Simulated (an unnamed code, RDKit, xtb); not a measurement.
# C4H7FOSi: which of the isomers drawn lies lowest?, part 2 of 2

A sample of isomers of C4H7FOSi is drawn. Aim: find which of them has the lowest free energy at 298.15 K, then its properties. The sample is small against all isomers, and the most stable one of this formula need not be in it.

xtb, the unnamed code and PySCF; isolated molecules. The steps go on from the part before.

## Step 10: c357a at MP2/def2-TZVPP

input.yaml

```yaml
crystal:
  periodic: [false, false, false]
  atoms:
    - symbol: C
      position_ang: [-0.610522, 0.411380, 1.480997]
    - symbol: C
      position_ang: [0.859698, 0.674375, 1.268674]
    - symbol: C
      position_ang: [1.721085, 0.106912, 2.130620]
    - symbol: C
      position_ang: [1.251461, -0.761256, 3.253835]
    - symbol: F
      position_ang: [3.048179, 0.289592, 2.027805]
    - symbol: O
      position_ang: [-0.948545, -2.413131, 2.437093]
    - symbol: Si
      position_ang: [-0.602292, -0.847200, 2.904785]
    - symbol: H
      position_ang: [-1.876483, -2.641278, 2.311605]
    - symbol: H
      position_ang: [-1.477012, -0.450773, 4.052268]
    - symbol: H
      position_ang: [-1.090512, 0.005626, 0.570643]
    - symbol: H
      position_ang: [-1.162983, 1.337949, 1.727323]
    - symbol: H
      position_ang: [1.229395, 1.304273, 0.452180]
    - symbol: H
      position_ang: [1.513096, -0.323799, 4.234326]
    - symbol: H
      position_ang: [1.725694, -1.758644, 3.214464]
basis:
  gaussian:
    orbitals: def2-TZVPP
correlation:
  method: mp2
  frozen_orbitals: {C: 1, Si: 5, H: 0, O: 1, F: 1}
```

Run with:

```
$ dft run input.yaml --threads 2 --pin off --max-ram 5220MiB --events-out events.jsonl --progress --plain --runs-dir runs
```

Standard output:

```text
Warning: RAYON_NUM_THREADS=2 ignored (pool sized by the plan → 2); use --threads N
Functional definition: HF
  name "HF"
  exchange = exact_x
  correlation = 0
1964 factors; integrals over basis functions are off by at most 1.1e-3 eV
mean field evaluation 1: about -16836.9971 eV, gradient 5.0e1 eV
mean field evaluation 2: about -16837.3629 eV, gradient 5.0e1 eV
mean field evaluation 4: about -16842.8977 eV, gradient 5.3e0 eV
mean field evaluation 8: about -16842.9992 eV, gradient 3.4e-1 eV
mean field evaluation 16: about -16843.0000 eV, gradient 1.5e-6 eV
mean field -16842.99995656 eV, -618.9688318082 hartree, gradient 1.5e-6 eV, S^2 0.000000; 0 other end points of the search recorded, 0 dependent functions left out
11 core orbitals not correlated: weight in the atoms' cores, before any rotation towards them, 1.000 or more for the frozen orbitals, at most 0.000 for the correlated occupied ones
reference -16842.99995656 eV, -618.9688318082 hartree; 20, 20 occupied and 295, 295 virtual orbitals, 1964 factors
second order -34.19706233 eV of doubles, -0.00000000 eV of singles
Total energy: -16877.19701889 eV, -620.2255506694 hartree
```

Run time: 15 s. Hardware: 2 threads of Intel Xeon at 2.70GHz, shared host; peak memory 1.1 GiB.

## Step 11: c738a at CCSD(T)/def2-SVP

input.yaml

```yaml
crystal:
  periodic: [false, false, false]
  atoms:
    - {symbol: C, position_ang: [-1.972385, 0.187088, -1.583896]}
    - {symbol: C, position_ang: [-2.079311, 1.106977, -0.788118]}
    - {symbol: C, position_ang: [-0.314424, 1.464823, 2.067370]}
    - {symbol: C, position_ang: [-0.236352, 0.871906, 3.455542]}
    - {symbol: F, position_ang: [-1.510195, 3.749369, -0.178541]}
    - {symbol: O, position_ang: [-1.611723, 2.025893, 1.873262]}
    - {symbol: Si, position_ang: [-2.272469, 2.453789, 0.433088]}
    - {symbol: H, position_ang: [-1.878217, -0.619722, -2.289882]}
    - {symbol: H, position_ang: [-3.682700, 2.806272, 0.677135]}
    - {symbol: H, position_ang: [-0.120134, 0.690576, 1.300367]}
    - {symbol: H, position_ang: [0.445869, 2.257232, 1.937831]}
    - {symbol: H, position_ang: [-0.983742, 0.073040, 3.576580]}
    - {symbol: H, position_ang: [0.763157, 0.447700, 3.637483]}
    - {symbol: H, position_ang: [-0.432497, 1.644012, 4.214909]}
basis:
  gaussian: {orbitals: def2-SVP}
correlation: {method: ccsd_t, frozen_orbitals: {C: 1, Si: 5, H: 0, O: 1, F: 1}}
```

Run with:

```
$ dft run input.yaml --threads 2 --pin off --max-ram 5220MiB --events-out events.jsonl --progress --plain --runs-dir runs
```

Standard output (excerpt; [...] marks lines left out):

```text
Warning: RAYON_NUM_THREADS=2 ignored (pool sized by the plan → 2); use --threads N
[... 2 set-up lines as earlier in the session ...]
[...]
1368 factors; integrals over basis functions are off by at most 1.3e-3 eV
[...]
mean field -16829.95834976 eV, -618.4895615981 hartree, gradient 2.6e-6 eV, S^2 0.000000; 0 other end points of the search recorded, 0 dependent functions left out
11 core orbitals not correlated: weight in the atoms' cores, before any rotation towards them, 1.000 or more for the frozen orbitals, at most 0.000 for the correlated occupied ones
reference -16829.95834976 eV, -618.4895615981 hartree; 20, 20 occupied and 106, 106 virtual orbitals, 1368 factors
second order -27.01194254 eV of doubles, -0.00000000 eV of singles
cycle   1  -27.54114774 eV  change   -5.3e-1 eV  update   1.3e-1
[...]
cycle   9  -28.46704248 eV  change   -1.6e-5 eV  update   2.4e-5
perturbative correction -0.84574249 eV, -0.0310804631 hartree
Total energy: -16859.27113473 eV, -619.5667865768 hartree
```

It took 32 s on 2 threads of Intel Xeon at 2.70GHz, shared host; peak memory 1.1 GiB.

## Step 12: The ranking

Energies in kcal/mol from c738a; G adds the thermal terms to the CCSD(T)/def2-SVP + MP2/def2-TZVPP - MP2/def2-SVP energy. The columns left of the relaxed level are at the tight-binding geometries.

```tsv
label	SMILES	spin	GFN2-xTB	HF/STO-3G	r2SCAN-D4/def2-SVP	r2SCAN-D4/def2-SVP, relaxed	HF/def2-SVP	MP2/def2-SVP	CCSD(T)/def2-SVP + MP2/def2-TZVPP - MP2/def2-SVP	G	share at equilibrium	T1
c738a	C#C[Si@H](F)OCC	singlet	0.0	0.0	0.0	0.0	0.0	0.0	0.0	0.0	100.0 %	0.012
c357a	O[Si@@H]1CC=C(F)C1	singlet	8.7	-28.4	-1.1	-0.6	13.9	10.6	11.2	13.8	< 0.1 %	0.011
c866a	O=C1CC([SiH2]F)C1	singlet	-1.7	-16.1	3.4	3.9	14.9	10.4	17.0	18.3	< 0.1 %	0.013
```

Lowest found: c738a, `C#C[Si@H](F)OCC`, a singlet. Bond lengths: C1–C2 1.221 Å, C3–C4 1.512 Å, C3–O6 1.427 Å, C2–Si7 1.828 Å, F5–Si7 1.623 Å, O6–Si7 1.641 Å, C1–H8 1.076 Å, Si7–H9 1.474 Å, C3–H10 1.107 Å, C3–H11 1.106 Å, C4–H12 1.101 Å, C4–H13 1.101 Å, C4–H14 1.101 Å. Some angles: C1–C2–Si7 178.3°, C4–C3–O6 109.0°, C3–O6–Si7 126.0°, C2–Si7–F5 106.7°, C2–Si7–O6 110.6°, F5–Si7–O6 110.5°, C2–C1–H8 179.7°, C3–C4–H12 110.5°, C3–C4–H13 110.5°, C3–C4–H14 110.4°.

```xyz
14

C    -1.9724    0.1871   -1.5839
C    -2.0793    1.1070   -0.7881
C    -0.3144    1.4648    2.0674
C    -0.2364    0.8719    3.4555
F    -1.5102    3.7494   -0.1785
O    -1.6117    2.0259    1.8733
Si   -2.2725    2.4538    0.4331
H    -1.8782   -0.6197   -2.2899
H    -3.6827    2.8063    0.6771
H    -0.1201    0.6906    1.3004
H     0.4459    2.2572    1.9378
H    -0.9837    0.0730    3.5766
H     0.7632    0.4477    3.6375
H    -0.4325    1.6440    4.2149
```

## Step 13: Results

The summary covers parts 1 to 2.

| quantity | value |
| --- | --- |
| lowest structure found | C#C[Si@H](F)OCC, singlet |
| next finalist | O[Si@@H]1CC=C(F)C1, singlet, 13.8 kcal/mol higher in G |
| share at equilibrium, among the finalists | 100.0 % |
| funnel | 31 starts, 29 minima at GFN2-xTB, 11 screening runs, 4 relaxed, 3 ranked |

What this shows: `C#C[Si@H](F)OCC` comes out lowest. Among the finalists first place is clear (13.8 kcal/mol); structures outside the list aren't covered. HF/def2-SVP and MP2/def2-SVP already put its bonding pattern lowest among the structures in one piece; GFN2-xTB favours the singlet O=C1CC([SiH2]F)C1 (c866c, not a finalist); HF/STO-3G, r2SCAN-D4/def2-SVP and r2SCAN-D4/def2-SVP, relaxed favour the singlet O[Si@@H]1CC=C(F)C1. One minimum inside the window was never screened. The search is not exhaustive (a finite list of starts, one conformer a finalist), so a lower isomer can't be ruled out. Only 14 drawn patterns were tried, so whole families of isomers are missing, and the result ranks this sample alone. The lowest isomer need not be the one that is made and kept in a bottle, which depends on barriers.
